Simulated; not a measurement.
# SbRh: a trial structure relaxed

Where does SbRh go from the start given, AuCd (B19) type (Pmma, No. 51)?

Method: DFT PBE, scalar-relativistic, plane waves, PAW.

### 1 Starting point

It takes space group Pmma (No. 51, orthorhombic). Conventional cell: a = 4.768 Å, b = 3.155 Å, c = 4.868 Å, α = 90.00°, β = 90.00°, γ = 90.00°. Sb (site symmetry mm2) has 8 Rh at 2.90 to 2.92 Å and 4 Sb at 3.00 to 3.16 Å as nearest neighbours. Rh (site symmetry mm2) has 8 Sb at 2.90 to 2.92 Å and 4 Rh at 3.01 to 3.16 Å as nearest neighbours.

As a file:

```
CELL_PARAMETERS angstrom
4.76825 0.00000 0.00000
0.00000 3.15546 0.00000
0.00000 0.00000 4.86842
ATOMIC_POSITIONS crystal
Sb 0.75000 0.00000 0.68700
Sb 0.25000 0.00000 0.31300
Rh 0.75000 0.50000 0.18800
Rh 0.25000 0.50000 0.81200
```

### 2 A first look at the start

input.yaml

```yaml
crystal:
  lattice:
    - [4.7682495058, 0.0, 0.0]
    - [0.0, 3.1554592318, 0.0]
    - [0.0, 0.0, 4.8684228148]
  atoms:
    - { symbol: Sb, position: [0.75, 0.0, 0.687] }
    - { symbol: Sb, position: [0.25, 0.0, 0.313] }
    - { symbol: Rh, position: [0.75, 0.5, 0.188] }
    - { symbol: Rh, position: [0.25, 0.5, 0.812] }
basis:
  ecutwfc: 420
kpoints:
  mp_grid: { grid: [4, 6, 4] }
hamiltonian:
  xc: pbe
scf:
  occupations: { method: gaussian, width: 0.1 }
  lower_state_search: "off"
output:
  forces: true
  stress: true
  eigenvalues: true
```

The run is started by

```bash
> dft run input.yaml --threads 1 --pin off --max-ram 2560MiB --backend cpu --events-out ev --progress --plain --runs-dir out
```

What it wrote (excerpt; [...] marks lines left out):

```text
[...]
SCF converged after 6 iterations
Free energy (F): -25774.909639 eV
[...]
E sigma→0 (E₀):  -25774.901653 eV
Entropy (-TS):   -0.015972 eV (-3.993 meV/atom)
Fermi energy:    17.228211 eV
[...]
--- Forces (eV/Å), atoms counted from 1 ---
  atom   1  Sb    -0.00000000     0.00000000     1.62952449
  atom   2  Sb     0.00000000    -0.00000000    -1.62952449
  atom   3  Rh    -0.00000000     0.00000000     0.10836887
  atom   4  Rh     0.00000000    -0.00000000    -0.10836887
[...]
--- Stress (GPa, compression-positive) ---
        3.383477      -0.000000       0.000000
       -0.000000      -2.828492       0.000000
        0.000000       0.000000      -0.654034
  P = ⅓ Tr σ = -0.0330 GPa (-0.330 kbar)
--- Band table (eV; the first three rows and the last of 36) ---
[...]
```

Wall time 5.5 s (1 thread of Arm Neoverse V1, shared host); peak memory 0.37 GiB.

From the probe: pressure 0.0 GPa, largest force 1.63 eV/Å, gap on this mesh none (metal). Stress or forces are large, so a loose relaxation on a coarse mesh comes first.

### 3 Rough relaxation on the coarse mesh

input.yaml: that of step 2 with these lines changed.

```diff
@@ -23 +23,6 @@
   eigenvalues: true
+relax:
+  adjacent_minimum: "off"
+  f_tol: 0.04
+  max_steps: 70
+  cell: { stress_tol: 0.4 }
```

The run is started by

```bash
> dft run input.yaml --threads 1 --pin off --max-ram 2560MiB --backend cpu --events-out ev --progress --plain --runs-dir out
```

What it wrote:

```text
Warning: RAYON_NUM_THREADS=1 ignored (pool sized by the plan → 1); use --threads N
Engine: dft, aarch64-unknown-linux-gnu
Pseudopotentials: kind: paw
Pseudopotential: Sb, paw, valence charge 15, recommended cutoff 420 eV (normal), Sb.paw
Pseudopotential: Rh, paw, valence charge 17, recommended cutoff 420 eV (normal), Rh.paw
Functional definition: PBE
  parameter kappa = 0.804
  parameter beta = 0.06672455060314922
  exchange = pbe_x(kappa = kappa, mu = beta*pi^2/3)
  correlation = pbe_c(beta = beta)
Crystal: 4 atoms, lattice volume = 73.250 Å³
Basis set: ecut = 420 eV, 1437 PW (Γ), exchange–correlation on 64×48×72 points (8 copies of the dense FFT grid, shifted against one another)
Bands: 39, of which v1, the nominal top of the filled ones, is band 32 counted from 1 (31 counted from 0)
Symmetry: 8 space group operations
Space group: Pmma (ITA 51), of the structure as read, at distance tolerance 4.2e-5 Å
k-points: 36 of 96
Non-local potential: Sb, projectors of the file, l = 0: 2, l = 1: 2, l = 2: 2, l = 3: 2
Non-local potential: Rh, projectors of the file, l = 0: 3, l = 1: 2, l = 2: 2, l = 3: 1
PAW form: soft (Blöchl's): semilocal exchange-correlation on the pseudo side does not see the compensation charge
PAW one-centre angular grid: Sb, 590 points (default); XC on 64 Gauss nodes
PAW one-centre angular grid: Rh, 590 points (default); XC on 64 Gauss nodes
Initial density: superposition of atomic densities (neutral atoms: chi_scale 0, normalization atom), corrected by the library's trained network
Initial wavefunctions: pseudopotential atomic-orbital guess
Functional: x = pbe(κ = 0.804, μ = 0.2195149727645171), c = pbe(β = 0.06672455060314922)
SCF iter   1: F=—  HF=-25774.908902 eV  |F-HF|=—  |Δ(HF+E_count)|=         —  Δρ=4.75e-3  dr2=8.41e-3  ethr=1.77e-3  ⟨swp⟩=6.5  Hψ=5615  notcnv=0  defer=4
preconditioner: auto → Kerker (q_TF=auto, 2.668 Å⁻¹)  [metal: Δε(μ)=0.042 eV  Ē_g=18.150 eV  σ=0.100 eV  W_gap=0.23  n_scr=22 (ndim 8)  ℏωp=30.1 eV  f_vac=0.000  D(μ)=3.19/eV (n_scr^D=30)]
SCF iter   2: F=—  HF=-25774.909445 eV  |F-HF|=—  |Δ(HF+E_count)|=   5.42e-4  Δρ=2.52e-3  dr2=2.79e-3  ethr=1.31e-5  ⟨swp⟩=1.8  Hψ=1846  notcnv=0  defer=5
SCF iter   3: F=—  HF=-25774.909694 eV  |F-HF|=—  |Δ(HF+E_count)|=   2.49e-4  Δρ=4.65e-4  dr2=9.82e-5  ethr=4.35e-6  ⟨swp⟩=2.3  Hψ=1937  notcnv=0  defer=5
SCF iter   4: F=—  HF=-25774.909641 eV  |F-HF|=—  |Δ(HF+E_count)|=   5.25e-5  Δρ=1.25e-4  dr2=1.17e-5  ethr=1.53e-7  ⟨swp⟩=2.2  Hψ=2064  notcnv=0  defer=5
SCF iter   5: F=—  HF=-25774.909639 eV  |F-HF|=—  |Δ(HF+E_count)|=   2.06e-6  Δρ=3.95e-5  dr2=7.65e-7  ethr=1.83e-8  ⟨swp⟩=2.4  Hψ=2327  notcnv=0  defer=5
SCF iter   6: F=-25774.909639 eV  HF=-25774.909639 eV  |F-HF|=4.06e-8  |Δ(HF+E_count)|=   8.56e-8  Δρ=1.18e-5  dr2=8.79e-8  ethr=1.56e-10  ⟨swp⟩=8.9  Hψ=6172  notcnv=0
SCF 1 converged in 6 iterations: F = -25774.909639 eV  dr2 = 8.79e-8
relax step   1: F+E_penalty+E_count = -25774.90963915 eV  Δ(F+E_penalty+E_count) = +0.000e0 eV  max|allowed force component| = 1.630e0 eV/Å  Δτ_max = 0.0000 Å  P = -0.033 GPa  Ω = 73.250 Å³  (6 SCF iters, dr2 threshold 1.00e-7 eV, accepted)
Crystal: 4 atoms, lattice volume = 73.194 Å³
Basis set: ecut = 420 eV, 1447 PW (Γ), exchange–correlation on 64×48×72 points (8 copies of the dense FFT grid, shifted against one another)
Initial density: handed on by an earlier stage of this run
Initial wavefunctions: those handed on with the density
iter 1 solved again at ethr=2.02e-4 eV; its pass at ethr=3.10e-3 eV (dr2=1.29e-1 eV) is discarded
SCF iter   1: F=—  HF=-25775.327389 eV  |F-HF|=—  |Δ(HF+E_count)|=         —  Δρ=1.40e-2  dr2=1.30e-1  ethr=2.02e-4  ⟨swp⟩=1.1  Hψ=7161  notcnv=0
preconditioner: auto → Kerker (q_TF=auto, 2.668 Å⁻¹)  [metal: Δε(μ)=0.043 eV  Ē_g=18.230 eV  σ=0.100 eV  W_gap=0.24  n_scr=22 (ndim 8)  ℏωp=30.1 eV  f_vac=0.000  D(μ)=2.85/eV (n_scr^D=22)]
SCF iter   2: F=—  HF=-25775.303574 eV  |F-HF|=—  |Δ(HF+E_count)|=   2.38e-2  Δρ=7.72e-3  dr2=4.60e-2  ethr=2.02e-4  ⟨swp⟩=1.0  Hψ=1404  notcnv=0
SCF iter   3: F=—  HF=-25775.293089 eV  |F-HF|=—  |Δ(HF+E_count)|=   1.05e-2  Δρ=1.68e-3  dr2=8.00e-4  ethr=7.19e-5  ⟨swp⟩=2.0  Hψ=1840  notcnv=0
SCF iter   4: F=—  HF=-25775.293144 eV  |F-HF|=—  |Δ(HF+E_count)|=   5.49e-5  Δρ=3.24e-4  dr2=7.89e-5  ethr=1.25e-6  ⟨swp⟩=2.2  Hψ=2172  notcnv=0
SCF iter   5: F=—  HF=-25775.293064 eV  |F-HF|=—  |Δ(HF+E_count)|=   8.04e-5  Δρ=1.89e-4  dr2=1.61e-5  ethr=1.23e-7  ⟨swp⟩=2.6  Hψ=2597  notcnv=0
SCF iter   6: F=—  HF=-25775.293064 eV  |F-HF|=—  |Δ(HF+E_count)|=   6.47e-8  Δρ=3.72e-5  dr2=8.42e-7  ethr=2.51e-8  ⟨swp⟩=2.0  Hψ=1813  notcnv=0
SCF iter   7: F=-25775.293064 eV  HF=-25775.293064 eV  |F-HF|=5.49e-8  |Δ(HF+E_count)|=   4.98e-8  Δρ=1.18e-5  dr2=1.04e-7  ethr=6.25e-10  ⟨swp⟩=5.3  Hψ=5467  notcnv=0
SCF 2 converged in 7 iterations: F = -25775.293064 eV  dr2 = 1.04e-7
relax step   2: F+E_penalty+E_count = -25775.29306386 eV  Δ(F+E_penalty+E_count) = -3.834e-1 eV  max|allowed force component| = 2.904e-1 eV/Å  Δτ_max = 0.1949 Å  P = -0.283 GPa  Ω = 73.194 Å³  energy of the carried Pulay correction = +2.505e-5 eV  (7 SCF iters, dr2 threshold 4.00e-7 eV, accepted)
Crystal: 4 atoms, lattice volume = 72.965 Å³
Basis set: ecut = 420 eV, 1439 PW (Γ), exchange–correlation on 64×48×72 points (8 copies of the dense FFT grid, shifted against one another)
iter 1 solved again at ethr=1.73e-5 eV; its pass at ethr=3.10e-3 eV (dr2=1.11e-2 eV) is discarded
SCF iter   1: F=—  HF=-25775.313233 eV  |F-HF|=—  |Δ(HF+E_count)|=         —  Δρ=4.07e-3  dr2=1.11e-2  ethr=1.73e-5  ⟨swp⟩=1.6  Hψ=6567  notcnv=0
preconditioner: auto → Kerker (q_TF=auto, 2.669 Å⁻¹)  [metal: Δε(μ)=0.010 eV  Ē_g=18.238 eV  σ=0.100 eV  W_gap=0.06  n_scr=22 (ndim 8)  ℏωp=30.1 eV  f_vac=0.000  D(μ)=3.23/eV (n_scr^D=30)]
SCF iter   2: F=—  HF=-25775.311583 eV  |F-HF|=—  |Δ(HF+E_count)|=   1.65e-3  Δρ=2.17e-3  dr2=4.07e-3  ethr=1.73e-5  ⟨swp⟩=1.0  Hψ=1404  notcnv=0
SCF iter   3: F=—  HF=-25775.310729 eV  |F-HF|=—  |Δ(HF+E_count)|=   8.54e-4  Δρ=4.13e-4  dr2=1.09e-4  ethr=6.35e-6  ⟨swp⟩=2.0  Hψ=1804  notcnv=0
SCF iter   4: F=—  HF=-25775.310652 eV  |F-HF|=—  |Δ(HF+E_count)|=   7.77e-5  Δρ=9.33e-5  dr2=8.36e-6  ethr=1.70e-7  ⟨swp⟩=2.2  Hψ=1875  notcnv=0
SCF iter   5: F=—  HF=-25775.310650 eV  |F-HF|=—  |Δ(HF+E_count)|=   1.55e-6  Δρ=5.08e-5  dr2=1.63e-6  ethr=1.31e-8  ⟨swp⟩=2.0  Hψ=2228  notcnv=0
SCF iter   6: F=-25775.310650 eV  HF=-25775.310650 eV  |F-HF|=6.03e-8  |Δ(HF+E_count)|=   1.30e-7  Δρ=1.18e-5  dr2=1.27e-7  ethr=6.25e-10  ⟨swp⟩=6.3  Hψ=5629  notcnv=0
SCF 3 converged in 6 iterations: F = -25775.310650 eV  dr2 = 1.27e-7
relax step   3: F+E_penalty+E_count = -25775.31064979 eV  Δ(F+E_penalty+E_count) = -1.759e-2 eV  max|allowed force component| = 2.029e-2 eV/Å  Δτ_max = 0.0451 Å  P = +0.852 GPa  Ω = 72.965 Å³  energy of the carried Pulay correction = +1.266e-4 eV  (6 SCF iters, dr2 threshold 4.00e-7 eV, accepted)
[... 11 lines left out ...]
relax step   4: F+E_penalty+E_count = -25775.31583765 eV  Δ(F+E_penalty+E_count) = -5.188e-3 eV  max|allowed force component| = 4.875e-2 eV/Å  Δτ_max = 0.0253 Å  P = -0.805 GPa  Ω = 74.233 Å³  energy of the carried Pulay correction = -4.321e-4 eV  (6 SCF iters, dr2 threshold 4.00e-7 eV, accepted)
[... 12 lines left out ...]
relax step   5: F+E_penalty+E_count = -25775.31941713 eV  Δ(F+E_penalty+E_count) = -3.579e-3 eV  max|allowed force component| = 3.653e-2 eV/Å  Δτ_max = 0.0041 Å  P = -0.196 GPa  Ω = 73.990 Å³  energy of the carried Pulay correction = -3.260e-4 eV  (6 SCF iters, dr2 threshold 4.00e-7 eV, accepted)
[... 12 lines left out ...]
relax step   6: F+E_penalty+E_count = -25775.32478962 eV  Δ(F+E_penalty+E_count) = -5.372e-3 eV  max|allowed force component| = 2.048e-2 eV/Å  Δτ_max = 0.0183 Å  P = +0.474 GPa  Ω = 73.962 Å³  energy of the carried Pulay correction = -3.135e-4 eV  (6 SCF iters, dr2 threshold 4.00e-7 eV, accepted)
[... 11 lines left out ...]
relax step   7: F+E_penalty+E_count = -25775.32535522 eV  Δ(F+E_penalty+E_count) = -5.656e-4 eV  max|allowed force component| = 6.345e-2 eV/Å  Δτ_max = 0.0354 Å  P = +1.132 GPa  Ω = 74.395 Å³  energy of the carried Pulay correction = -5.032e-4 eV  (6 SCF iters, dr2 threshold 4.00e-7 eV, accepted)
[... 11 lines left out ...]
relax step   8: F+E_penalty+E_count = -25775.33147785 eV  Δ(F+E_penalty+E_count) = -6.123e-3 eV  max|allowed force component| = 5.163e-2 eV/Å  Δτ_max = 0.0097 Å  P = -0.305 GPa  Ω = 75.485 Å³  energy of the carried Pulay correction = -9.746e-4 eV  (6 SCF iters, dr2 threshold 4.00e-7 eV, accepted)
[... 11 lines left out ...]
relax step   9: F+E_penalty+E_count = -25775.33185779 eV  Δ(F+E_penalty+E_count) = -3.799e-4 eV  max|allowed force component| = 1.921e-2 eV/Å  Δτ_max = 0.0087 Å  P = +0.086 GPa  Ω = 75.461 Å³  energy of the carried Pulay correction = -9.646e-4 eV  (6 SCF iters, dr2 threshold 1.67e-7 eV, accepted)
Initial wavefunctions: pseudopotential atomic-orbital guess (no wavefunctions were taken with the density)
iter 1 solved again at ethr=6.57e-8 eV; its pass at ethr=3.10e-3 eV (dr2=4.21e-5 eV) is discarded
SCF iter   1: F=—  HF=-25775.332019 eV  |F-HF|=—  |Δ(HF+E_count)|=         —  Δρ=5.59e-4  dr2=6.44e-6  ethr=6.57e-8  ⟨swp⟩=3.3  Hψ=9011  notcnv=0
preconditioner: auto → Kerker (q_TF=auto, 2.654 Å⁻¹)  [metal: Δε(μ)=0.031 eV  Ē_g=18.126 eV  σ=0.100 eV  W_gap=0.17  n_scr=20 (ndim 8)  ℏωp=29.6 eV  f_vac=0.000  D(μ)=2.60/eV (n_scr^D=20)]
SCF iter   2: F=—  HF=-25775.332637 eV  |F-HF|=—  |Δ(HF+E_count)|=   6.18e-4  Δρ=2.83e-4  dr2=1.55e-6  ethr=1.01e-8  ⟨swp⟩=1.0  Hψ=1404  notcnv=0
SCF iter   3: F=—  HF=-25775.332843 eV  |F-HF|=—  |Δ(HF+E_count)|=   2.06e-4  Δρ=1.20e-5  dr2=1.13e-8  ethr=2.42e-9  ⟨swp⟩=2.3  Hψ=1963  notcnv=0
iter 4 did not close the SCF: its close was put off for the readings that it lacked (scf_convergence_deferred on its scf_iter line)
SCF iter   4: F=-25775.332843 eV  HF=-25775.332843 eV  |F-HF|=5.46e-11  |Δ(HF+E_count)|=   2.88e-7  Δρ=1.20e-6  dr2=7.27e-10  ethr=1.76e-11  ⟨swp⟩=2.0  Hψ=2468  notcnv=0
iter 5 did not close the SCF: its close was put off for the readings that it lacked (scf_convergence_deferred on its scf_iter line)
SCF iter   5: F=-25775.332843 eV  HF=-25775.332843 eV  |F-HF|=4.73e-11  |Δ(HF+E_count)|=  3.75e-10  Δρ=4.62e-7  dr2=1.84e-10  ethr=1.14e-12  ⟨swp⟩=2.1  Hψ=2151  notcnv=0
SCF iter   6: F=-25775.332843 eV  HF=-25775.332843 eV  |F-HF|=2.18e-11  |Δ(HF+E_count)|=  2.91e-11  Δρ=1.38e-7  dr2=3.33e-11  ethr=1.00e-12  ⟨swp⟩=2.1  Hψ=3624  notcnv=0
SCF 10 converged in 6 iterations: F = -25775.332843 eV  dr2 = 3.33e-11
relax step  10: F+E_penalty+E_count = -25775.33284286 eV  Δ(F+E_penalty+E_count) = -9.851e-4 eV  max|allowed force component| = 1.886e-2 eV/Å  Δτ_max = 0.0000 Å  P = +0.086 GPa  Ω = 75.461 Å³  stress off target by 1.39e-1 GPa  SCF on the basis re-selected at this cell (its energy is not comparable with the rows above)  (6 SCF iters)
basis re-selected at this cell: Δ(F+E_penalty+E_count) = -9.851e-4 eV, ΔP = -0.000 GPa vs the last step (what re-selecting the basis moved, of the pressure what is left beyond the Pulay correction that the steps carried, after the strain that the cell walked since its last selection, with what the two solves' SCF thresholds leave and, on support functions, any second-order correction that the steps lacked; it is no measure of the basis error at this ecutwfc). This SCF's stress stands 1.39e-1 GPa from its target on what of the cell is left free (relax.cell.stress_tol is 4.00e-1 GPa) and its largest allowed force component is 1.89e-2 eV/Å (relax.f_tol is 4.00e-2 eV/Å): within both
SCF converged after 6 iterations
Free energy (F): -25775.332843 eV
Harris-Foulkes:  -25775.332843 eV  (|F-HF|=2.18e-11)
Internal energy: -25775.319818 eV  (E = F + TS)
E sigma→0 (E₀):  -25775.326331 eV
Entropy (-TS):   -0.013025 eV (-3.256 meV/atom)
Fermi energy:    16.624085 eV
--- Per-component energies (eV) ---
  E_band       = -489.985123
  E_kinetic    = 1569.499773
  E_local      = -6508.963418  (includes V_loc(G=0)·N_el)
  E_nonlocal   = 1443.018175
  E_hartree    = 2649.769534
  E_xc         = -722.061080
  E_vxc        = -751.555082  (∫ρ·V_xc dr)
  E_paw        = -16331.047500  (= ΣΔE_a)
  E_vpaw       = -1541.525225  (= ΣTr[D̂ρ^β])
  E_aug_tail   = 0.001757  (compensation charges beyond the density's cutoff)
  E_ewald      = -7875.537059
  E_smearing   = -0.013025  (= −TS)
  E_closure    = 0.000000  (closes the sum)
  Σ components = -25775.332843   (vs F -25775.332843, Δ=0.00e0)
--- Forces (eV/Å), atoms counted from 1 ---
  atom   1  Sb    -0.00000000     0.00000000    -0.01885754
  atom   2  Sb     0.00000000    -0.00000000     0.01885754
  atom   3  Rh     0.00000000    -0.00000000     0.00555267
  atom   4  Rh    -0.00000000     0.00000000    -0.00555267
  max |Σ_I F_I| component: 0.00e0 eV/Å
--- Stress (GPa, compression-positive) ---
        0.030075       0.000000      -0.000000
        0.000000       0.138873       0.000000
       -0.000000       0.000000       0.088595
  P = ⅓ Tr σ = 0.0858 GPa (0.858 kbar)
--- Band table (eV; the first three rows and the last of 36) ---
  k-point 0: bands = ["-61.3701", "-61.3585", "-29.3942", "-29.3360", "-29.3053", "-29.2789", "-29.2728", "-29.2575", "-12.7398", "-12.7095", "-12.6886", "-12.6696", "-12.6581", "-12.6522", "-12.6366", "-12.6229", "-12.6221", "-12.5946", "4.0234", "6.9028", "11.6408", "12.6482", "13.2991", "13.3184", "13.3954", "14.5221", "14.6626", "14.8934", "15.1595", "15.3714", "15.4483", "15.8257", "17.6411", "18.4451", "18.4642", "19.0336", "21.4699", "21.5409", "24.1512"]
  k-point 1: bands = ["-61.3701", "-61.3585", "-29.3936", "-29.3348", "-29.3059", "-29.2804", "-29.2726", "-29.2576", "-12.7350", "-12.7133", "-12.6749", "-12.6666", "-12.6542", "-12.6528", "-12.6345", "-12.6277", "-12.6241", "-12.6084", "4.3537", "6.4004", "11.5060", "12.7473", "13.1415", "13.2017", "13.7642", "14.5457", "14.6066", "14.7565", "14.9170", "14.9758", "15.3405", "16.2254", "17.9228", "18.0727", "19.1349", "19.1937", "21.4152", "23.2497", "24.7916"]
  k-point 2: bands = ["-61.3700", "-61.3586", "-29.3930", "-29.3335", "-29.3066", "-29.2820", "-29.2725", "-29.2578", "-12.7242", "-12.7233", "-12.6603", "-12.6596", "-12.6425", "-12.6410", "-12.6408", "-12.6389", "-12.6300", "-12.6286", "5.0849", "5.4857", "11.7234", "12.7922", "12.9566", "12.9968", "13.8227", "14.2698", "14.5713", "14.5713", "14.6976", "15.0682", "15.3077", "16.4158", "17.7289", "18.1718", "20.1030", "20.6570", "20.9786", "22.9387", "24.8880"]
  k-point 35: bands = ["-61.3614", "-61.3614", "-29.3722", "-29.3722", "-29.3191", "-29.3191", "-29.2754", "-29.2754", "-12.6964", "-12.6964", "-12.6678", "-12.6678", "-12.6594", "-12.6594", "-12.6349", "-12.6349", "-12.5898", "-12.5898", "7.3547", "7.3547", "11.9121", "11.9121", "12.4995", "12.4995", "13.4574", "13.4574", "14.5471", "14.5471", "14.6804", "14.6804", "16.1688", "16.1688", "16.2126", "16.2126", "18.7127", "18.7127", "20.6899", "20.6899", "26.3697"]
--- Relaxed structure (9 steps of the walk, 9 accepted, 1 SCFs on fresh bases) ---
  F+E_penalty+E_count = -25775.33284286 eV   max|allowed force component| = 1.886e-2 eV/Å   (the final SCF, on the basis selected at the relaxed cell)
  cell:  # Å, volume = 75.4613 Å³
    - [4.561077257320588, 5.097448445367729e-32, -8.823849752838313e-19]
    - [3.40236040150347e-32, 3.246478110784709, -2.2803390961386728e-32]
    - [-9.00922474774692e-19, -3.51823746263047e-32, 5.096176997929858]
  atoms:
    - { symbol: Sb, position: [0.7500000000000001, -1.7433080257285064e-33, 0.7488243175335769] }
    - { symbol: Sb, position: [0.25, 1.7471227041217844e-33, 0.2511756824664232] }
    - { symbol: Rh, position: [0.7500000000000001, 0.5000000000000001, 0.18382538383092178] }
    - { symbol: Rh, position: [0.25, 0.5000000000000001, 0.8161746161690784] }
```

It took 67 s on 1 thread of Arm Neoverse V1, shared host; peak memory 0.39 GiB.

The steps of the relaxation:

| step | energy from step 1 (eV/cell) | largest force component (eV/Å) | pressure (GPa) | volume (Å³) |
| --- | --- | --- | --- | --- |
| 1 | 0.0000 | 1.6295 | -0.03 | 73.25 |
| 2 | -0.3834 | 0.2904 | -0.28 | 73.19 |
| 3 | -0.4010 | 0.0203 | 0.85 | 72.97 |
| 4 | -0.4062 | 0.0488 | -0.81 | 74.23 |
| 5 | -0.4098 | 0.0365 | -0.20 | 73.99 |
| 6 | -0.4152 | 0.0205 | 0.47 | 73.96 |
| 7 | -0.4157 | 0.0635 | 1.13 | 74.40 |
| 8 | -0.4218 | 0.0516 | -0.31 | 75.48 |
| 9 | -0.4222 | 0.0192 | 0.09 | 75.46 |
| 10 | -0.4232 | 0.0189 | 0.09 | 75.46 |

Step 1 is the start. Step 10 repeats the geometry before it on a plane-wave basis chosen anew for that cell, so its energy need not be comparable with the rows above.

|  | before | after | change |
| --- | --- | --- | --- |
| a (Å) | 4.768 | 4.561 | -4.3 % |
| b (Å) | 3.155 | 3.246 | +2.9 % |
| c (Å) | 4.868 | 5.096 | +4.7 % |
| volume (Å³/atom) | 18.31 | 18.87 | +3.0 % |
| shortest distance (Å) | 2.897 | 2.748 | -5.1 % |
| space group (0.01 Å) | Pmma | Pmma | same |

Forces and stress were held to the start's 8 operations: a distortion of lower symmetry was not tested.

(Continued in part 2 of 2.)
